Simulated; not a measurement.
# CH5ClOZn: two geometries relaxed

Are the two ends of the reaction (exchange4) separate minima, and which lies lower? Each is relaxed from a guess. Meant to form: Zn1–O5, H4–Cl2; to break: Zn1–Cl2, H4–O5. The start is a guess near the saddle point, from which both ends are pulled out.

Method: UKS PBE-D4/def2-SVP.

## (1) The system as given

Bond lengths: Zn1–Cl2 2.617 Å, Zn1–C3 2.000 Å, Zn1–O5 2.197 Å, C3–H6 1.082 Å, C3–H7 1.083 Å, C3–H8 1.082 Å, O5–H9 0.955 Å. Angles: Cl2–Zn1–C3 154.4°, Cl2–Zn1–O5 72.7°, C3–Zn1–O5 131.3°, Zn1–C3–H6 107.6°, Zn1–C3–H7 110.5°, Zn1–C3–H8 111.6°, H6–C3–H7 109.0°, H6–C3–H8 109.1°, H7–C3–H8 108.9°, Zn1–O5–H9 135.4°.

As a file:

```xyz
9

Zn    0.4003   -0.0567   -0.0921
Cl    1.7171    0.3135   -2.3228
C     0.2020   -0.1139    1.8974
H    -0.0354    0.3610   -2.3883
O    -1.0834    0.2165   -1.6898
H    -0.8557   -0.1558    2.1205
H     0.6224    0.7776    2.3458
H     0.6883   -0.9823    2.3223
H    -1.6556   -0.3600   -2.1928
```

## (2) A restrained relaxation towards end A

Springs on the bonds that form and break draw the guess towards this end; the thresholds are loose.

Input file input.yaml:

```yaml
crystal:
  periodic: [false, false, false]
  atoms:
    - { symbol: Zn, position_ang: [0.4003, -0.0567, -0.0921] }
    - { symbol: Cl, position_ang: [1.7171, 0.3135, -2.3228] }
    - { symbol: C, position_ang: [0.202, -0.1139, 1.8974] }
    - { symbol: H, position_ang: [-0.0354, 0.361, -2.3883] }
    - { symbol: O, position_ang: [-1.0834, 0.2165, -1.6898] }
    - { symbol: H, position_ang: [-0.8557, -0.1558, 2.1205] }
    - { symbol: H, position_ang: [0.6224, 0.7776, 2.3458] }
    - { symbol: H, position_ang: [0.6883, -0.9823, 2.3223] }
    - { symbol: H, position_ang: [-1.6556, -0.36, -2.1928] }
magnetization:
  spin_polarized: true
basis:
  gaussian: { orbitals: def2-SVP }
hamiltonian:
  xc: pbe
  dispersion: d4
relax:
  f_tol: 0.15
  max_steps: 25
  restrain:
    - { distance: [0, 4], at: 3.18, k: 30.0 }
    - { distance: [3, 1], at: 2.63, k: 30.0 }
    - { distance: [0, 1], at: 2.24, k: 30.0 }
    - { distance: [3, 4], at: 0.97, k: 30.0 }
```

Command:

```
$ dft run input.yaml --threads 4 --pin off --max-ram 5120MiB --backend cpu --events-out ev --progress --plain --runs-dir out
```

The program printed (excerpt; [...] marks lines left out):

```text
Warning: RAYON_NUM_THREADS=4 ignored (pool sized by the plan → 4); use --threads N
[...]
Functional definition: PBE
[...]
1144 factors; their error is unknown
[...]
mean field -64079.12762979 eV, -2354.8645060021 hartree, gradient 1.0e-5 eV, S^2 0.000000; 0 other end points of the search recorded, 0 dependent functions left out
[...]
reference -64079.12767295 eV, -2354.8645075883 hartree; 33, 33 occupied and 69, 69 virtual orbitals, 1144 factors
relax step   1: F+E_penalty+E_count = -64079.27031862 eV  Δ(F+E_penalty+E_count) = +0.000e0 eV  max|allowed force component| = 3.385e0 eV/Å  E_restraint = 29.44081021 eV  max|allowed force component, restraints' pulls added| = 3.551e1 eV/Å  Δτ_max = 0.0000 Å  (29 SCF iters, accepted)
[...]
relax step   7: F+E_penalty+E_count = -64079.94661834 eV  Δ(F+E_penalty+E_count) = -2.032e-2 eV  max|allowed force component| = 7.483e-1 eV/Å  E_restraint = 0.01134392 eV  max|allowed force component, restraints' pulls added| = 2.202e-1 eV/Å  Δτ_max = 0.0879 Å  (29 SCF iters, accepted)
[...]
relax step   8: F+E_penalty+E_count = -64079.95278067 eV  Δ(F+E_penalty+E_count) = -6.162e-3 eV  max|allowed force component| = 8.293e-1 eV/Å  E_restraint = 0.01056787 eV  max|allowed force component, restraints' pulls added| = 2.803e-2 eV/Å  Δτ_max = 0.0664 Å  (27 SCF iters, accepted)
  distance Zn 0 - O 4 = 3.1696 Å
  distance H 3 - Cl 1 = 2.6270 Å
  distance Zn 0 - Cl 1 = 2.2165 Å
  distance H 3 - O 4 = 0.9760 Å
1144 factors; their error is unknown
mean field -64079.82010589 eV, -2354.8899540294 hartree, gradient 2.5e-5 eV, S^2 0.000000; 1 other end points of the search recorded, 0 dependent functions left out
[...]
reference -64079.82015095 eV, -2354.8899556854 hartree; 33, 33 occupied and 69, 69 virtual orbitals, 1144 factors
Total energy: -64079.95282573 eV, -2354.8948313937 hartree
Atom 0 at     0.937626    -0.004458     0.063861 Å, force     0.064100     0.057209    -0.829344 eV/Å
Atom 1 at     1.902596     0.070302    -1.930166 Å, force    -0.402222    -0.006307     0.620502 eV/Å
Atom 2 at     0.295199    -0.103056     1.883184 Å, force    -0.023284     0.000333    -0.028025 eV/Å
Atom 3 at    -0.616783     0.600201    -2.452705 Å, force     0.240266     0.026025    -0.065287 eV/Å
Atom 4 at    -1.444288     0.356888    -1.995893 Å, force     0.089967    -0.080959     0.303706 eV/Å
Atom 5 at    -0.812459    -0.139958     1.895134 Å, force     0.012505     0.004141    -0.013415 eV/Å
Atom 6 at     0.624196     0.788506     2.453245 Å, force     0.004571     0.000762     0.007607 eV/Å
Atom 7 at     0.687134    -1.008561     2.387592 Å, force     0.007994    -0.000485     0.001065 eV/Å
Atom 8 at    -1.573221    -0.559964    -2.304051 Å, force     0.006105    -0.000720     0.003191 eV/Å
Dipole moment:    -0.085597    -0.232420     0.262650 e Å
```

Run time: 25 s. Hardware: 4 threads of Arm Neoverse N1, shared host; peak memory 0.19 GiB.

The steps of the relaxation:

```
step  energy from step 1 (eV)  largest force component (eV/Å)
   1                   0.0000                          3.3853
   2                  -0.2746                          4.2394
   3                  -0.4878                          1.6256
   4                  -0.5788                          1.3932
   5                  -0.6560                          0.7292
  6x                  -0.6601                          0.7627
   7                  -0.6763                          0.7483
   8                  -0.6825                          0.8293
```

Step 1 is the start. 1 step was tried and not accepted (6; marked x where the table lists them). Energies and forces in the table leave out the springs, which the log lists apart; the run stops on the force with the springs' pull added.

After: Bond lengths: Zn1–Cl2 2.217 Å, Zn1–C3 1.932 Å, H4–O5 0.976 Å, C3–H6 1.108 Å, C3–H7 1.108 Å, C3–H8 1.108 Å, O5–H9 0.976 Å. Angles: Cl2–Zn1–C3 173.6°, Zn1–C3–H6 110.1°, Zn1–C3–H7 110.2°, Zn1–C3–H8 110.7°, H6–C3–H7 108.5°, H6–C3–H8 108.7°, H7–C3–H8 108.6°, H4–O5–H9 101.4°.

Pairs that crossed the distance rule for bonds on the way: came closer H4–O5; moved apart Zn1–O5.

## (3) End point A

It starts where the restrained run ended.

Input file input.yaml:

```yaml
crystal:
  periodic: [false, false, false]
  atoms:
    - { symbol: Zn, position_ang: [0.937626, -0.004458, 0.063861] }
    - { symbol: Cl, position_ang: [1.902596, 0.070302, -1.930166] }
    - { symbol: C, position_ang: [0.295199, -0.103056, 1.883184] }
    - { symbol: H, position_ang: [-0.616783, 0.600201, -2.452705] }
    - { symbol: O, position_ang: [-1.444288, 0.356888, -1.995893] }
    - { symbol: H, position_ang: [-0.812459, -0.139958, 1.895134] }
    - { symbol: H, position_ang: [0.624196, 0.788506, 2.453245] }
    - { symbol: H, position_ang: [0.687134, -1.008561, 2.387592] }
    - { symbol: H, position_ang: [-1.573221, -0.559964, -2.304051] }
magnetization:
  spin_polarized: true
basis:
  gaussian: { orbitals: def2-SVP }
hamiltonian:
  xc: pbe
  dispersion: d4
relax:
  f_tol: 0.03
  max_steps: 50
```

Command:

```
$ dft run input.yaml --threads 4 --pin off --max-ram 5120MiB --backend cpu --events-out ev --progress --plain --runs-dir out
```

The program printed (excerpt; [...] marks lines left out):

```text
Warning: RAYON_NUM_THREADS=4 ignored (pool sized by the plan → 4); use --threads N
[...]
[... 1 set-up line as earlier in the session ...]
[...]
1144 factors; their error is unknown
[...]
mean field -64079.82010151 eV, -2354.8899538686 hartree, gradient 4.2e-5 eV, S^2 0.000000; 0 other end points of the search recorded, 0 dependent functions left out
[...]
reference -64079.82014673 eV, -2354.8899555301 hartree; 33, 33 occupied and 69, 69 virtual orbitals, 1144 factors
relax step   1: F+E_penalty+E_count = -64079.95277630 eV  Δ(F+E_penalty+E_count) = +0.000e0 eV  max|allowed force component| = 8.293e-1 eV/Å  Δτ_max = 0.0000 Å  (28 SCF iters, accepted)
[...]
relax step   3: F+E_penalty+E_count = -64080.18750137 eV  Δ(F+E_penalty+E_count) = -1.298e-1 eV  max|allowed force component| = 6.082e-1 eV/Å  Δτ_max = 0.1951 Å  (28 SCF iters, accepted)
[...]
Total energy: -64080.31962941 eV, -2354.9083111802 hartree
Atom 0 at     0.625239     0.106334    -0.184810 Å, force     0.001358     0.004260    -0.027831 eV/Å
Atom 1 at     1.877226     0.215516    -2.000082 Å, force     0.007218     0.001337     0.015824 eV/Å
Atom 2 at     0.184250    -0.097784     1.697452 Å, force     0.009135    -0.007444    -0.001739 eV/Å
Atom 3 at    -0.370243     0.353146    -2.343339 Å, force    -0.018498    -0.004282     0.015716 eV/Å
Atom 4 at    -1.051586     0.326767    -1.622271 Å, force     0.004098    -0.012603    -0.007627 eV/Å
Atom 5 at    -0.913978    -0.121343     1.846797 Å, force    -0.002555     0.000213     0.001310 eV/Å
Atom 6 at     0.594215     0.744940     2.290436 Å, force    -0.000326     0.000697    -0.000919 eV/Å
Atom 7 at     0.613014    -1.035515     2.105891 Å, force    -0.004758     0.003402     0.004629 eV/Å
Atom 8 at    -1.558138    -0.492160    -1.789873 Å, force     0.004327     0.014420     0.000637 eV/Å
Dipole moment:    -0.571558    -0.250231    -0.013982 e Å
```

It took 31 s on 4 threads of Arm Neoverse N1, shared host; peak memory 0.19 GiB.

The steps of the relaxation:

```
step  energy from step 1 (eV)  largest force component (eV/Å)
   1                   0.0000                          0.8293
   2                  -0.1050                          0.6225
   3                  -0.2347                          0.6082
   4                  -0.3290                          0.6957
   5                  -0.3497                          0.3793
  6x                  -0.3473                          0.2205
   7                  -0.3626                          0.1295
   8                  -0.3652                          0.1511
   9                  -0.3659                          0.0971
  10                  -0.3668                          0.0278
```

Step 1 is the start. 1 step was tried and not accepted (6; marked x where the table lists them).

After: Bond lengths: Zn1–Cl2 2.208 Å, Zn1–C3 1.944 Å, Zn1–O5 2.220 Å, H4–O5 0.992 Å, C3–H6 1.109 Å, C3–H7 1.109 Å, C3–H8 1.109 Å, O5–H9 0.977 Å. Angles: Cl2–Zn1–C3 158.4°, Cl2–Zn1–O5 83.7°, C3–Zn1–O5 117.8°, Zn1–C3–H6 110.9°, Zn1–C3–H7 110.7°, Zn1–C3–H8 111.0°, H6–C3–H7 108.1°, H6–C3–H8 108.4°, H7–C3–H8 107.6°, Zn1–O5–H4 87.4°, Zn1–O5–H9 114.8°, H4–O5–H9 104.7°.

Pairs that crossed the distance rule for bonds on the way: came closer Zn1–O5.

(Continued in part 2 of 2.)
